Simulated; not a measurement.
# An In vacancy in bixbyite In2O3, 79 atoms, charge 0, part 3 of 4

PAW. The steps go on from the part before.

## (4) Nudged elastic band for the jump

Input file in.yaml:

```yaml
crystal:
  lattice:
    - [10.161438, 0.000000, 0.000000]
    - [0.000000, 10.161438, 0.000000]
    - [0.000000, 0.000000, 10.161438]
  atoms:
    - { symbol: In, position: [0.251364, 0.251250, 0.252685] }
    - { symbol: In, position: [0.466651, 0.000055, 0.250477] }
    - { symbol: In, position: [0.031754, 0.000166, 0.750311] }
    - { symbol: In, position: [0.250497, 0.466921, 0.001777] }
    - { symbol: In, position: [0.748682, 0.033993, 0.001056] }
    - { symbol: In, position: [0.999395, 0.249555, 0.466882] }
    - { symbol: In, position: [0.999260, 0.750610, 0.033575] }
    - { symbol: In, position: [0.034268, 0.500164, 0.250292] }
    - { symbol: In, position: [0.249214, 0.033134, 0.500700] }
    - { symbol: In, position: [0.499721, 0.252502, 0.036519] }
    - { symbol: In, position: [0.747145, 0.539216, 0.003289] }
    - { symbol: In, position: [0.249153, 0.967012, 0.000072] }
    - { symbol: In, position: [0.499624, 0.249113, 0.534580] }
    - { symbol: In, position: [0.533018, 0.999849, 0.750342] }
    - { symbol: In, position: [0.966556, 0.000434, 0.250374] }
    - { symbol: In, position: [0.748916, 0.251223, 0.251275] }
    - { symbol: In, position: [0.747450, 0.461184, 0.497930] }
    - { symbol: In, position: [0.250145, 0.532962, 0.499537] }
    - { symbol: In, position: [0.998611, 0.750206, 0.532871] }
    - { symbol: In, position: [0.998904, 0.250010, 0.968241] }
    - { symbol: In, position: [0.250273, 0.749583, 0.248254] }
    - { symbol: In, position: [0.500471, 0.747038, 0.463495] }
    - { symbol: In, position: [0.248490, 0.249663, 0.750601] }
    - { symbol: In, position: [0.464260, 0.500015, 0.750519] }
    - { symbol: In, position: [0.747493, 0.750360, 0.748849] }
    - { symbol: In, position: [0.248446, 0.750454, 0.749950] }
    - { symbol: In, position: [0.749771, 0.749774, 0.249576] }
    - { symbol: In, position: [0.747619, 0.249990, 0.752225] }
    - { symbol: In, position: [0.964800, 0.500111, 0.750570] }
    - { symbol: In, position: [0.748828, 0.966503, 0.499901] }
    - { symbol: In, position: [0.499381, 0.751165, 0.966569] }
    - { symbol: O, position: [0.389554, 0.152164, 0.383510] }
    - { symbol: O, position: [0.621525, 0.331953, 0.392117], spin: 0.167 }
    - { symbol: O, position: [0.108714, 0.154015, 0.618753] }
    - { symbol: O, position: [0.378922, 0.387567, 0.152819], spin: 0.167 }
    - { symbol: O, position: [0.377660, 0.612671, 0.347715], spin: 0.167 }
    - { symbol: O, position: [0.617460, 0.109348, 0.155036] }
    - { symbol: O, position: [0.154149, 0.381671, 0.391740] }
    - { symbol: O, position: [0.344078, 0.381526, 0.611510] }
    - { symbol: O, position: [0.154055, 0.618549, 0.109164] }
    - { symbol: O, position: [0.109202, 0.345284, 0.119332] }
    - { symbol: O, position: [0.118857, 0.110164, 0.345934] }
    - { symbol: O, position: [0.345315, 0.118397, 0.110905] }
    - { symbol: O, position: [0.620646, 0.668063, 0.110112], spin: 0.167 }
    - { symbol: O, position: [0.389104, 0.847861, 0.117287] }
    - { symbol: O, position: [0.847498, 0.883741, 0.109510] }
    - { symbol: O, position: [0.666340, 0.370316, 0.093393], spin: 0.167 }
    - { symbol: O, position: [0.881133, 0.111002, 0.846682] }
    - { symbol: O, position: [0.654417, 0.116439, 0.613081] }
    - { symbol: O, position: [0.847527, 0.116659, 0.391167] }
    - { symbol: O, position: [0.380870, 0.110049, 0.655198] }
    - { symbol: O, position: [0.889324, 0.345677, 0.620535] }
    - { symbol: O, position: [0.889652, 0.154599, 0.119321] }
    - { symbol: O, position: [0.884861, 0.389557, 0.345953] }
    - { symbol: O, position: [0.884681, 0.610932, 0.154573] }
    - { symbol: O, position: [0.108705, 0.846236, 0.881991] }
    - { symbol: O, position: [0.115680, 0.609764, 0.653997] }
    - { symbol: O, position: [0.115793, 0.390452, 0.846972] }
    - { symbol: O, position: [0.108998, 0.654872, 0.381897] }
    - { symbol: O, position: [0.617698, 0.890949, 0.345825] }
    - { symbol: O, position: [0.118411, 0.890289, 0.154605] }
    - { symbol: O, position: [0.345396, 0.881428, 0.389955] }
    - { symbol: O, position: [0.153014, 0.882026, 0.610228] }
    - { symbol: O, position: [0.343908, 0.618566, 0.889082] }
    - { symbol: O, position: [0.388197, 0.345456, 0.882760] }
    - { symbol: O, position: [0.607267, 0.154302, 0.883547] }
    - { symbol: O, position: [0.153120, 0.118240, 0.890676] }
    - { symbol: O, position: [0.889144, 0.654579, 0.880293] }
    - { symbol: O, position: [0.880940, 0.889298, 0.654318] }
    - { symbol: O, position: [0.654471, 0.883584, 0.888328] }
    - { symbol: O, position: [0.607322, 0.845387, 0.617176] }
    - { symbol: O, position: [0.388353, 0.654550, 0.617586] }
    - { symbol: O, position: [0.890133, 0.846141, 0.381598] }
    - { symbol: O, position: [0.615872, 0.610565, 0.844167] }
    - { symbol: O, position: [0.616235, 0.389882, 0.657700] }
    - { symbol: O, position: [0.380745, 0.890042, 0.845645] }
    - { symbol: O, position: [0.843177, 0.617153, 0.608173] }
    - { symbol: O, position: [0.667160, 0.629441, 0.405677], spin: 0.167 }
    - { symbol: O, position: [0.843530, 0.382954, 0.893164] }
  symmetry: { detect: false }
kpoints:
  mp_grid: { grid: [1, 1, 1], shift: [0.25, 0.25, 0.25] }
hamiltonian:
  xc: pbesol
magnetization:
  spin_polarized: true
scf:
  occupations: { method: fermi_dirac, width: 0.01 }
neb:
  images: 5
  f_tol: 0.06
  max_iterations: 90
  relax_end_points: true
  final_atoms:
    - { symbol: In, position: [0.251364, 0.251250, 0.252685] }
    - { symbol: In, position: [0.466651, 0.000055, 0.250477] }
    - { symbol: In, position: [0.031754, 0.000166, 0.750311] }
    - { symbol: In, position: [0.250497, 0.466921, 0.001777] }
    - { symbol: In, position: [0.748682, 0.033993, 0.001056] }
    - { symbol: In, position: [0.999395, 0.249555, 0.466882] }
    - { symbol: In, position: [0.999260, 0.750610, 0.033575] }
    - { symbol: In, position: [0.034268, 0.500164, 0.250292] }
    - { symbol: In, position: [0.249214, 0.033134, 0.500700] }
    - { symbol: In, position: [0.499721, 0.252502, 0.036519] }
    - { symbol: In, position: [0.747145, 0.539216, 0.003289] }
    - { symbol: In, position: [0.249153, 0.967012, 0.000072] }
    - { symbol: In, position: [0.499624, 0.249113, 0.534580] }
    - { symbol: In, position: [0.533018, 0.999849, 0.750342] }
    - { symbol: In, position: [0.966556, 0.000434, 0.250374] }
    - { symbol: In, position: [0.748916, 0.251223, 0.251275] }
    - { symbol: In, position: [0.747450, 0.461184, 0.497930] }
    - { symbol: In, position: [0.250145, 0.532962, 0.499537] }
    - { symbol: In, position: [0.998611, 0.750206, 0.532871] }
    - { symbol: In, position: [0.998904, 0.250010, 0.968241] }
    - { symbol: In, position: [0.250273, 0.749583, 0.248254] }
    - { symbol: In, position: [0.500471, 0.747038, 0.463495] }
    - { symbol: In, position: [0.248490, 0.249663, 0.750601] }
    - { symbol: In, position: [0.464260, 0.500015, 0.750519] }
    - { symbol: In, position: [0.747493, 0.750360, 0.748849] }
    - { symbol: In, position: [0.248446, 0.750454, 0.749950] }
    - { symbol: In, position: [0.533990, 0.500000, 0.250000] }
    - { symbol: In, position: [0.747619, 0.249990, 0.752225] }
    - { symbol: In, position: [0.964800, 0.500111, 0.750570] }
    - { symbol: In, position: [0.748828, 0.966503, 0.499901] }
    - { symbol: In, position: [0.499381, 0.751165, 0.966569] }
    - { symbol: O, position: [0.389554, 0.152164, 0.383510] }
    - { symbol: O, position: [0.621525, 0.331953, 0.392117], spin: 0.167 }
    - { symbol: O, position: [0.108714, 0.154015, 0.618753] }
    - { symbol: O, position: [0.378922, 0.387567, 0.152819], spin: 0.167 }
    - { symbol: O, position: [0.377660, 0.612671, 0.347715], spin: 0.167 }
    - { symbol: O, position: [0.617460, 0.109348, 0.155036] }
    - { symbol: O, position: [0.154149, 0.381671, 0.391740] }
    - { symbol: O, position: [0.344078, 0.381526, 0.611510] }
    - { symbol: O, position: [0.154055, 0.618549, 0.109164] }
    - { symbol: O, position: [0.109202, 0.345284, 0.119332] }
    - { symbol: O, position: [0.118857, 0.110164, 0.345934] }
    - { symbol: O, position: [0.345315, 0.118397, 0.110905] }
    - { symbol: O, position: [0.620646, 0.668063, 0.110112], spin: 0.167 }
    - { symbol: O, position: [0.389104, 0.847861, 0.117287] }
    - { symbol: O, position: [0.847498, 0.883741, 0.109510] }
    - { symbol: O, position: [0.666340, 0.370316, 0.093393], spin: 0.167 }
    - { symbol: O, position: [0.881133, 0.111002, 0.846682] }
    - { symbol: O, position: [0.654417, 0.116439, 0.613081] }
    - { symbol: O, position: [0.847527, 0.116659, 0.391167] }
    - { symbol: O, position: [0.380870, 0.110049, 0.655198] }
    - { symbol: O, position: [0.889324, 0.345677, 0.620535] }
    - { symbol: O, position: [0.889652, 0.154599, 0.119321] }
    - { symbol: O, position: [0.884861, 0.389557, 0.345953] }
    - { symbol: O, position: [0.884681, 0.610932, 0.154573] }
    - { symbol: O, position: [0.108705, 0.846236, 0.881991] }
    - { symbol: O, position: [0.115680, 0.609764, 0.653997] }
    - { symbol: O, position: [0.115793, 0.390452, 0.846972] }
    - { symbol: O, position: [0.108998, 0.654872, 0.381897] }
    - { symbol: O, position: [0.617698, 0.890949, 0.345825] }
    - { symbol: O, position: [0.118411, 0.890289, 0.154605] }
    - { symbol: O, position: [0.345396, 0.881428, 0.389955] }
    - { symbol: O, position: [0.153014, 0.882026, 0.610228] }
    - { symbol: O, position: [0.343908, 0.618566, 0.889082] }
    - { symbol: O, position: [0.388197, 0.345456, 0.882760] }
    - { symbol: O, position: [0.607267, 0.154302, 0.883547] }
    - { symbol: O, position: [0.153120, 0.118240, 0.890676] }
    - { symbol: O, position: [0.889144, 0.654579, 0.880293] }
    - { symbol: O, position: [0.880940, 0.889298, 0.654318] }
    - { symbol: O, position: [0.654471, 0.883584, 0.888328] }
    - { symbol: O, position: [0.607322, 0.845387, 0.617176] }
    - { symbol: O, position: [0.388353, 0.654550, 0.617586] }
    - { symbol: O, position: [0.890133, 0.846141, 0.381598] }
    - { symbol: O, position: [0.615872, 0.610565, 0.844167] }
    - { symbol: O, position: [0.616235, 0.389882, 0.657700] }
    - { symbol: O, position: [0.380745, 0.890042, 0.845645] }
    - { symbol: O, position: [0.843177, 0.617153, 0.608173] }
    - { symbol: O, position: [0.667160, 0.629441, 0.405677], spin: 0.167 }
    - { symbol: O, position: [0.843530, 0.382954, 0.893164] }
```

Launch:

```
$ dft run in.yaml --threads 4 --pin off --max-ram 42750MiB --runs-dir r --events-out ev --progress --plain --backend cuda --devices 0, --max-vram 37GiB
```

Log:

```text
Pseudopotentials: kind: paw
Functional definition: PBEsol
  exchange = pbesol_x
  correlation = pbesol_c
parallel-image band execution: 3 concurrent image workers
NEB image 0
Crystal: 79 atoms, lattice volume = 1049.217 Å³
Basis set: ecut = 420 eV, 20377 PW (Γ), exchange–correlation on 144×144×144 points (8 copies of the dense FFT grid, shifted against one another)
Bands: 426, of which v1, the nominal top of the filled ones, is band 346 counted from 1 (345 counted from 0)
Symmetry: 1 space group operations
k-points: 1
Non-local potential: In, projectors of the file, l = 0: 2, l = 1: 2, l = 2: 2, l = 3: 2
Non-local potential: O, projectors of the file, l = 0: 2, l = 1: 2, l = 2: 1
PAW form: soft (Blöchl's): semilocal exchange-correlation on the pseudo side does not see the compensation charge
PAW frozen core: In, regenerated for the run's functional, and the local potential with it (the file was generated under x = pbe(κ = 0.804, μ = 0.2195149727645171), c = pbe(β = 0.06672455060314922))
PAW frozen core: O, regenerated for the run's functional, and the local potential with it (the file was generated under x = pbe(κ = 0.804, μ = 0.2195149727645171), c = pbe(β = 0.06672455060314922))
PAW one-centre angular grid: In, 590 points (default); XC on 64 Gauss nodes
PAW one-centre angular grid: O, 110 points (default); XC on 64 Gauss nodes
Initial density: superposition of atomic densities (chi_scale 0.1, normalization cell, long waves kept (reshape's long-wave potential 0.32 eV rms))
Starting moments: Σ|m| = 1.002 μB on 6 of 79 sites
Initial wavefunctions: pseudopotential atomic-orbital guess
Functional: x = pbesol(κ = 0.804, μ = 0.12345679012345678), c = pbesol(β = 0.046)
SCF iter   1: F=—  HF=-198218.736795 eV  |F-HF|=—  |Δ(HF+E_count)|=         —  Δρ=3.82e-2 (↑3.38e-2 ↓3.82e-2)  dr2=4.23e1  dr2_m=6.49e-1  M=2.101 μB ∫|m|=2.178 μB  β_m=0.30  ethr=3.10e-3  ⟨swp⟩=6.0  Hψ=3128  notcnv=0
preconditioner: auto → Kerker (q_TF=auto, 2.545 Å⁻¹)  [metal: Δε(μ)=0.004 eV  Ē_g=16.481 eV  σ=0.010 eV  W_gap=0.10  n_scr=256 (ndim 8)  ℏωp=30.1 eV  f_vac=0.011  D(μ)=49.56/eV (n_scr^D=460)]
spin=Collinear: Kerker preconditioning applied to the charge; magnetization (m = ρ↑ − ρ↓) channel mixes plain (no charge-response kernel on spin).
[... 21 lines of SCF cycles left out ...]
SCF iter  19: F=—  HF=-198208.082720 eV  |F-HF|=—  |Δ(HF+E_count)|=   3.42e-6  Δρ=3.97e-5 (↑1.31e-5 ↓3.97e-5)  dr2=2.50e-5  dr2_m=4.44e-6  M=3.000 μB ∫|m|=3.374 μB  β_m=0.54  ethr=6.42e-9  ⟨swp⟩=1.5  Hψ=704  notcnv=0  defer=150
SCF iter  20: F=—  HF=-198208.082726 eV  |F-HF|=—  |Δ(HF+E_count)|=   6.21e-6  Δρ=5.93e-5 (↑1.25e-5 ↓5.93e-5)  dr2=6.86e-5  dr2_m=6.51e-6  M=3.000 μB ∫|m|=3.373 μB  β_m=0.41  ethr=3.62e-9  ⟨swp⟩=2.0  Hψ=1333  notcnv=0  defer=150  recentre
NSCF: frozen V_eff on 1 k-points
NEB image 6
Initial density: superposition of atomic densities (chi_scale 0.1, normalization cell, long waves kept (reshape's long-wave potential 0.42 eV rms))
[... from here the SCF cycle lines were not kept, up to the last twenty ...]
preconditioner: auto → Kerker (q_TF=auto, 2.545 Å⁻¹)  [metal: Δε(μ)=0.018 eV  Ē_g=16.415 eV  σ=0.010 eV  W_gap=0.41  n_scr=256 (ndim 8)  ℏωp=30.1 eV  f_vac=0.005  D(μ)=45.18/eV (n_scr^D=388)]
spin=Collinear: Kerker preconditioning applied to the charge; magnetization (m = ρ↑ − ρ↓) channel mixes plain (no charge-response kernel on spin).
preconditioner: auto → Resta (q_TF=auto, 2.545 Å⁻¹)  ε∞=4.4  [insulator: Δε(μ)=0.072 eV  Ē_g=16.267 eV  σ=0.010 eV  W_gap=0.95  n_scr=256 (ndim 8)  ℏωp=30.1 eV  f_vac=0.004  D(μ)=5.15/eV (n_scr^D=18)  ε∞_Penn≈4.4]
spin=Collinear: Resta preconditioning applied to the charge; magnetization (m = ρ↑ − ρ↓) channel mixes plain (no charge-response kernel on spin).
Mixer restart at iter 15: flushing history
spin-set hold released at iteration 15 (site moments' squared step at or under half its running peak, from the soft ceiling on): the magnetisation degrees of freedom join the quasi-Newton model from the next iteration; the mixer history was flushed
NSCF: frozen V_eff on 1 k-points
NEB end point (image 0): max|allowed force component| = 2.770e-2 eV/Å (the criterion of neb.relax_end_points is 1.200e-2)
NEB end point (image 6): max|allowed force component| = 1.526e0 eV/Å (the criterion of neb.relax_end_points is 1.200e-2)
NEB image 0, for its relaxation
Initial density: handed on by an earlier stage of this run
[... 71 lines left out ...]
Internal energy: -198205.731983 eV  (E = F + TS)
E sigma→0 (E₀):  -198205.735521 eV
Entropy (-TS):   -0.007078 eV (-0.090 meV/atom)
Fermi energy:    8.148506 eV
--- Per-component energies (eV) ---
  E_band       = -367.695723
  E_kinetic    = 15984.814522
  E_local      = -49883.598473  (includes V_loc(G=0)·N_el)
  E_nonlocal   = 13871.641872
  E_hartree    = 19274.989222
  E_xc         = -10059.101814
  E_vxc        = -7523.636290  (∫ρ·V_xc dr)
  E_paw        = -134094.859992  (= ΣΔE_a)
  E_vpaw       = -11367.011866  (= ΣTr[D̂ρ^β])
  E_aug_tail   = 0.115658  (compensation charges beyond the density's cutoff)
  E_ewald      = -53308.739775
  E_core_change = 9.006797  (= ΣΔE_core)
  E_smearing   = -0.007078  (= −TS)
  E_closure    = -0.000000  (closes the sum)
  Σ components = -198205.739060   (vs F -198205.739060, Δ=0.00e0)
--- Forces (eV/Å), atoms counted from 1 ---
  atom   1  In     0.00154984     0.00116355     0.00111431
  atom   2  In     0.00119594     0.00057562     0.00394092
[... 5 atoms left out ...]
  atom   8  In    -0.00494607     0.01039753    -0.00535329
[... 1 atom left out ...]
  atom  10  In    -0.00111558    -0.00289395     0.00115432
  atom  11  In     0.00601199    -0.00593952     0.00666235
[... 4 atoms left out ...]
  atom  16  In     0.00539269     0.00315212    -0.00005394
[... 6 atoms left out ...]
  atom  23  In     0.01036610     0.00302798    -0.00861973
[... 3 atoms left out ...]
  atom  27  In    -0.02253490     0.00731889    -0.00044047
[... 3 atoms left out ...]
  atom  31  In    -0.01000302    -0.01073614     0.00140982
[... 1 atom left out ...]
  atom  33  O     -0.00427489    -0.00106383    -0.00016139
[... 1 atom left out ...]
  atom  35  O     -0.00080313     0.00383338    -0.00146602
  atom  36  O     -0.00308660     0.00146531     0.00025895
[... 7 atoms left out ...]
  atom  44  O      0.02358020     0.02137929    -0.00851415
[... 2 atoms left out ...]
  atom  47  O     -0.00702738     0.00408871    -0.00322572
[... 6 atoms left out ...]
  atom  54  O      0.00542514    -0.01182195     0.00760090
  atom  55  O      0.00136315    -0.01150144     0.00527036
[... 18 atoms left out ...]
  atom  74  O     -0.00901920    -0.00973440     0.00013490
[... 3 atoms left out ...]
  atom  78  O      0.00707852    -0.00647706    -0.00213990
[... 1 atom left out ...]
  max |Σ_I F_I| component: 2.60e-5 eV/Å
--- Band table (eV) ---
[... 2 lines left out ...]
--- NEB band (7 images, 15 band iterations, 2192 SCF iterations, 222 more in tests of the images' electronic states and relaxations of end points) ---
  forward barrier  = 2.344655 eV
  backward barrier = 2.290541 eV
  lagrangian_above_aufbau_ev (what the smearing adds, to first order; not taken off the barriers): saddle image -0.002005 eV, end points -0.000723 and -0.001940 eV
  climbing image's point = of a kind that is not told: the force calls were inconclusive, a negative curvature could not be distinguished from the path's own, the only one lies far off the path, or fixed occupations may fill a level only in part (lowest curvatures found: -2.14 and 0.25 eV/Å²)
  energies are F+E_penalty+E_count in eV, relative to image 0
  image     s (Å)  Δ vs image 0  max|band force component| (eV/Å)     M (μB)  M_abs (μB)
      0    0.0000      0.000000                                 —    +2.9999      3.3736
      1    0.6504      0.409656                          2.073e-2    +2.9998      3.3702
      2    1.3007      1.714346                          4.356e-2    +2.9999      3.3925
  *   3    1.9510      2.344655                          2.346e-2    +3.0000      3.3988
      4    2.7501      2.045886                          3.545e-2    +3.0000      3.3991
      5    3.5492      0.772016                          1.184e-2    +3.0000      3.3985
      6    4.3481      0.054113                                 —    +3.0000      3.3894
  climbing-image geometry (image 3):
  cell:  # Å, volume = 1049.2175 Å³
    - [10.161438, 0.0, 0.0]
    - [0.0, 10.161438, 0.0]
    - [0.0, 0.0, 10.161438]
  atoms:
    - { symbol: In, position: [0.24932521326775237, 0.24997200318466323, 0.25117088295563283] }
    - { symbol: In, position: [0.466214143668195, 0.001680246166323354, 0.24887118017406118] }
[... 7 atoms left out ...]
    - { symbol: In, position: [0.5049433933617006, 0.26274678023393616, 0.043002630031726705] }
    - { symbol: In, position: [0.7453646440550588, 0.531821605997945, -0.022700908041582903] }
[... 4 atoms left out ...]
    - { symbol: In, position: [0.7498746915945816, 0.25423696785947797, 0.25364725142627836] }
[... 16 atoms left out ...]
    - { symbol: O, position: [0.6243387804698497, 0.3332339439612264, 0.397639090849536] }
[... 1 atom left out ...]
    - { symbol: O, position: [0.37468627408782834, 0.3902666281214812, 0.15555641780542764] }
    - { symbol: O, position: [0.37685971869290613, 0.6161554168504969, 0.34419762372267587] }
[... 7 atoms left out ...]
    - { symbol: O, position: [0.616600880593399, 0.658647972556396, 0.08675833517166646] }
[... 2 atoms left out ...]
    - { symbol: O, position: [0.6647422021751944, 0.39290849973409814, 0.11613902316864154] }
[... 30 atoms left out ...]
    - { symbol: O, position: [0.6467182802809358, 0.6156167208442381, 0.4373625615213057] }
[... 1 atom left out; the next input holds them all, rounded ...]
```

It took 5 min on 1 × NVIDIA H100 80GB HBM3 with 4 threads of AMD EPYC 7R13, shared host; peak host memory 3.6 GiB.

The converged band, image by image:

```tsv
image	path (Å)	energy (eV)	In27: x	y	z (Å)
0	0.00	0.000	7.616	7.619	2.533
1	0.65	0.410	7.475	7.264	2.613
2	1.30	1.714	7.296	6.710	2.629
3	1.95	2.345	7.129	6.125	2.564
4	2.75	2.046	6.592	5.610	2.555
5	3.55	0.772	5.895	5.356	2.581
6	4.35	0.054	5.430	5.092	2.551
```

At the highest image the nearest atoms to In27 are O78 at 1.97 Å, O44 at 1.97 Å, O55 at 2.08 Å, O47 at 2.57 Å, O54 at 2.90 Å.

The barrier read from these images is 2.34 eV, at the single k point (¼, ¼, ¼) in a cell of 79 atoms; the order of the top was left open. The log doubts the barrier: the images may stand on different electronic states.

[end of part 3 of 4]
